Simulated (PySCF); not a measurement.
# Fm⁵⁷⁺, Md⁵⁸⁺: ionisation energies with spin-orbit coupling

Aim: the ionisation energy of these ions from differences of total energies, at each level of theory, and how far each lands from the tabulated value where there is one.

Method: two-component X2C-1e, generalised determinants. Code: PySCF 2.14.0.

### Step 1. The system

- Elements: fermium (Z = 100), mendelevium (Z = 101)
- Basis: one for each species, given in its step
- Hamiltonian: two-component X2C-1e, Gaussian nucleus, no Breit or QED terms; spin-orbit coupling, run by run: off; screened by Boettger's factors
- Core shells frozen in the correlated runs: [Ar] 3d10 (for Fm⁵⁷⁺)
- State 1: Fm⁵⁷⁺: [Kr] 4d7; 4d3/2 filled at m_j = -3/2, -1/2, +1/2, +3/2; 4d5/2 filled at m_j = +1/2, +3/2, +5/2
- State 2: Md⁵⁸⁺: [Kr] 4d7; 4d3/2 filled at m_j = -3/2, -1/2, +1/2, +3/2; 4d5/2 filled at m_j = +1/2, +3/2, +5/2
- Needed too, but not shown: Fm⁵⁸⁺ [Kr] 4d6 (5D), Md⁵⁹⁺ [Kr] 4d6 (5D)
- Methods: GHF, GMP2

Outer shells as boxes (Hund's rule):

Fm57+ [Kr] 4d7
```
[Kr] core
4d [↑↓][↑↓][↑ ][↑ ][↑ ]
```

Md58+ [Kr] 4d7
```
[Kr] core
4d [↑↓][↑↓][↑ ][↑ ][↑ ]
```

A driver program built on PySCF's X2C-1e integrals ran all steps in one process from the settings above; there is no separate input file.

It was started by

```bash
> OMP_NUM_THREADS=1 python sorun2.py TASK.json OUT
```

The integrals over 124 functions and the set-up took 0.81 s of CPU time.

### Step 2. Fm⁵⁷⁺, method by method

Basis: an uncontracted even-tempered set (16 s from 9.6 bohr⁻², ratio 2.8; 14 p from 12 bohr⁻², ratio 2.8; 9 d from 12 bohr⁻², ratio 2.8; 3 f from 50 bohr⁻², ratio 3).

**GHF (spin-free)**

Standard output:

```text
cycle= 1 E= -32195.3980501261  delta_E= -3.22e+04  |FDS-SDF|= 0.157
cycle= 2 E= -32195.4032628608  delta_E= -0.00521  |FDS-SDF|= 0.0104
cycle= 3 E= -32195.4032950840  delta_E= -3.22e-05  |FDS-SDF|= 0.000981
cycle= 4 E= -32195.4032955314  delta_E= -4.47e-07  |FDS-SDF|= 4.41e-05
cycle= 5 E= -32195.4032955330  delta_E= -1.51e-09  |FDS-SDF|= 2.25e-06
```

It took 9.2 s on 1 thread of Neoverse-V1, shared host, the integrals not counted.

Occupied spinors (without spin-orbit coupling the j labels only name the start):

```
spinor shell  electrons  mean energy (eV)  weight of the nominal j  rms radius (bohr)
       1s1/2          2         -146019.3                    1.000             0.0133
       2s1/2          2          -30911.6                    1.000             0.0543
       2p3/2          4          -25548.2                    0.833             0.0527
       2p1/2          2          -25551.2                    0.667             0.0527
       3s1/2          2          -10330.8                    1.000              0.138
       3p3/2          4           -8839.5                    0.833              0.145
       3p1/2          2           -8839.3                    0.667              0.145
       3d5/2          6           -7689.0                    0.800              0.132
       3d3/2          4           -7693.6                    0.700              0.132
       4s1/2          2           -4668.1                    1.000              0.287
       4p3/2          4           -4124.8                    0.833              0.308
       4p1/2          2           -4133.2                    0.667              0.308
       4d5/2          3           -3692.6                    0.800              0.303
       4d3/2          4           -3685.3                    0.700              0.304
```

M_J = 9/2, ⟨J²⟩ = 24.750, ⟨L²⟩ = 12.000, ⟨S²⟩ = 3.750.

**GMP2 (spin-free)**

This step left no log, only its results.

It took 3.7 s on 1 thread of Neoverse-V1, shared host, the integrals not counted.

With 15 electrons correlated and 90 very high virtual spinors dropped, the MP2 correlation energy is -0.30468 hartree. Largest pairs: 4d3/2-4p3/2 -0.0522, 4d5/2-4p3/2 -0.0506, 4d3/2-4d5/2 -0.0474, 4d3/2-4d3/2 -0.0306, 4p3/2-4p3/2 -0.0214.

**GHF (screened spin-orbit)**

Standard output:

```text
cycle= 1 E= -32353.4758435404  delta_E= -3.24e+04  |FDS-SDF|= 1.17
cycle= 2 E= -32353.5506434389  delta_E= -0.0748  |FDS-SDF|= 0.0235
cycle= 3 E= -32353.5523800338  delta_E= -0.00174  |FDS-SDF|= 0.0056
cycle= 4 E= -32353.5527923770  delta_E= -0.000412  |FDS-SDF|= 0.00253
cycle= 5 E= -32353.5529015418  delta_E= -0.000109  |FDS-SDF|= 0.000113
cycle= 6 E= -32353.5529016715  delta_E= -1.3e-07  |FDS-SDF|= 8.54e-06
cycle= 7 E= -32353.5529016722  delta_E= -7.49e-10  |FDS-SDF|= 3.15e-06
```

Time after the integrals: 21 s (1 thread of Neoverse-V1, shared host).

The outer occupied spinors:

```
spinor shell  electrons  mean energy (eV)  weight of the nominal j  rms radius (bohr)
       3p3/2          4           -8471.9                    1.000              0.150
       3d3/2          4           -7852.4                    1.000              0.129
       3d5/2          6           -7571.4                    1.000              0.134
       4s1/2          2           -4661.8                    1.000              0.287
       4p1/2          2           -4484.7                    1.000              0.281
       4p3/2          4           -4000.5                    1.000              0.318
       4d3/2          4           -3738.2                    0.999              0.298
       4d5/2          3           -3648.6                    0.999              0.307
```

M_J = 9/2, ⟨J²⟩ = 24.751, ⟨L²⟩ = 16.835, ⟨S²⟩ = 2.679.

**GMP2 (screened spin-orbit)**

The driver printed no log here.

It took 1.6 s on 1 thread of Neoverse-V1, shared host, the integrals not counted.

With 15 electrons correlated and 90 very high virtual spinors dropped, the MP2 correlation energy is -0.31039 hartree. Largest pairs: 4d3/2-4p3/2 -0.0546, 4d5/2-4p3/2 -0.0505, 4d3/2-4d5/2 -0.0477, 4d3/2-4d3/2 -0.0325, 4p3/2-4p3/2 -0.0207.

### Step 3. Md⁵⁸⁺, method by method

Basis: an even-tempered Gaussian basis (16 s from 9.9 bohr⁻², ratio 2.8; 14 p from 13 bohr⁻², ratio 2.8; 9 d from 13 bohr⁻², ratio 2.8; 3 f from 52 bohr⁻², ratio 3).

**GHF (spin-free)**

Standard output:

```text
cycle= 1 E= -32994.6158080020  delta_E= -3.3e+04  |FDS-SDF|= 0.162
cycle= 2 E= -32994.6208884277  delta_E= -0.00508  |FDS-SDF|= 0.0108
cycle= 3 E= -32994.6209206465  delta_E= -3.22e-05  |FDS-SDF|= 0.000986
cycle= 4 E= -32994.6209210847  delta_E= -4.38e-07  |FDS-SDF|= 4.42e-05
cycle= 5 E= -32994.6209210860  delta_E= -1.37e-09  |FDS-SDF|= 2.12e-06
```

It took 9 s on 1 thread of Neoverse-V1, shared host, the integrals not counted.

Occupied spinors (without spin-orbit coupling the j labels only name the start):

```
spinor shell  electrons  mean energy (eV)  weight of the nominal j  rms radius (bohr)
       1s1/2          2         -149758.4                    1.000             0.0131
       2s1/2          2          -31831.0                    1.000             0.0534
       2p3/2          4          -26203.7                    0.833             0.0520
       2p1/2          2          -26206.8                    0.667             0.0520
       3s1/2          2          -10660.3                    1.000              0.136
       3p3/2          4           -9098.0                    0.833              0.143
       3p1/2          2           -9097.9                    0.667              0.143
       3d5/2          6           -7914.2                    0.800              0.131
       3d3/2          4           -7918.9                    0.700              0.131
       4s1/2          2           -4824.3                    1.000              0.282
       4p3/2          4           -4256.0                    0.833              0.304
       4p1/2          2           -4264.5                    0.667              0.304
       4d5/2          3           -3809.9                    0.800              0.300
       4d3/2          4           -3802.5                    0.700              0.300
```

M_J = 9/2, ⟨J²⟩ = 24.750, ⟨L²⟩ = 12.000, ⟨S²⟩ = 3.750.

**GMP2 (spin-free)**

This step left no log, only its results.

Time after the integrals: 3.4 s (1 thread of Neoverse-V1, shared host).

With 15 electrons correlated and 90 very high virtual spinors dropped, the MP2 correlation energy is -0.29710 hartree. Largest pairs: 4d3/2-4p3/2 -0.0507, 4d5/2-4p3/2 -0.0489, 4d3/2-4d5/2 -0.0461, 4d3/2-4d3/2 -0.0297, 4p3/2-4p3/2 -0.0208.

**GHF (screened spin-orbit)**

Standard output:

```text
cycle= 1 E= -33164.7168724677  delta_E= -3.32e+04  |FDS-SDF|= 1.22
cycle= 2 E= -33164.7945143500  delta_E= -0.0776  |FDS-SDF|= 0.0243
cycle= 3 E= -33164.7961524492  delta_E= -0.00164  |FDS-SDF|= 0.0054
cycle= 4 E= -33164.7965181851  delta_E= -0.000366  |FDS-SDF|= 0.00244
cycle= 5 E= -33164.7966179195  delta_E= -9.97e-05  |FDS-SDF|= 0.000114
cycle= 6 E= -33164.7966180550  delta_E= -1.36e-07  |FDS-SDF|= 7.67e-06
cycle= 7 E= -33164.7966180556  delta_E= -5.97e-10  |FDS-SDF|= 2.75e-06
```

It took 21 s on 1 thread of Neoverse-V1, shared host, the integrals not counted.

The outer occupied spinors:

```
spinor shell  electrons  mean energy (eV)  weight of the nominal j  rms radius (bohr)
       3p3/2          4           -8712.1                    1.000              0.149
       3d3/2          4           -8084.9                    1.000              0.128
       3d5/2          6           -7790.4                    1.000              0.133
       4s1/2          2           -4817.4                    1.000              0.282
       4p1/2          2           -4634.7                    1.000              0.278
       4p3/2          4           -4126.4                    1.000              0.313
       4d3/2          4           -3857.9                    0.999              0.295
       4d5/2          3           -3763.7                    0.999              0.304
```

M_J = 9/2, ⟨J²⟩ = 24.751, ⟨L²⟩ = 16.872, ⟨S²⟩ = 2.689.

**GMP2 (screened spin-orbit)**

The driver printed no log here.

Time after the integrals: 1.5 s (1 thread of Neoverse-V1, shared host).

With 15 electrons correlated and 90 very high virtual spinors dropped, the MP2 correlation energy is -0.30327 hartree. Largest pairs: 4d3/2-4p3/2 -0.0530, 4d5/2-4p3/2 -0.0485, 4d3/2-4d5/2 -0.0464, 4d3/2-4d3/2 -0.0317, 4p3/2-4p3/2 -0.0201.

### Step 4. The energy differences

Ionisation energy: Fm⁵⁷⁺ [Kr] 4d7 [4d3/2^4 4d5/2^3, M_J = 9/2] → Fm⁵⁸⁺ [Kr] 4d6 [4d3/2^4 4d5/2^2, M_J = 4].

```
                    method  value (eV)  less the reference (eV)
           GHF (spin-free)      3677.5                    +30.5
          GMP2 (spin-free)      3677.8                    +30.8
 GHF (screened spin-orbit)      3645.9                     -1.1
GMP2 (screened spin-orbit)      3645.8                     -1.2
```

Reference: 3647 ± 6 eV (theoretical estimate listed by NIST; NIST Atomic Spectra Database, ionization energies). For this ion Breit and QED terms and the two-electron picture change, all absent here, are large against electron correlation. The spin-free rows have the spin-orbit operator switched off.

Ionisation energy: Md⁵⁸⁺ [Kr] 4d7 [4d3/2^4 4d5/2^3, M_J = 9/2] → Md⁵⁹⁺ [Kr] 4d6 [4d3/2^4 4d5/2^2, M_J = 4].

```
                    method  value (eV)  less the reference (eV)
           GHF (spin-free)      3794.8                    +32.8
          GMP2 (spin-free)      3795.2                    +33.2
 GHF (screened spin-orbit)      3761.1                     -0.9
GMP2 (screened spin-orbit)      3760.9                     -1.1
```

Reference: 3762 ± 6 eV (theoretical estimate listed by NIST; NIST Atomic Spectra Database, ionization energies). For this ion Breit and QED terms and the two-electron picture change, all absent here, are large against electron correlation. The spin-free rows have the spin-orbit operator switched off.

The differences also use runs on Fm⁵⁸⁺ [Kr] 4d6 (5D), Md⁵⁹⁺ [Kr] 4d6 (5D), which are not shown here.

### Step 5. What came out

| quantity | value |
| --- | --- |
| ionisation energy, Fm⁵⁷⁺ | GHF (spin-free) 3677.5, GMP2 (screened spin-orbit) 3645.8 eV; reference 3647 ± 6 |
| ionisation energy, Md⁵⁸⁺ | GHF (spin-free) 3794.8, GMP2 (screened spin-orbit) 3760.9 eV; reference 3762 ± 6 |

What this shows: For the first difference the methods span 32.090 eV, from GMP2 (screened spin-orbit) (3645.8) to GMP2 (spin-free) (3677.8). The reference is uncertain or not like for like (spin-orbit coupling or other relativistic terms), so no ranking of close methods is drawn. Spin-orbit coupling moves the first difference by -32.090 eV at GMP2. The basis is finite, and no extrapolation was made.
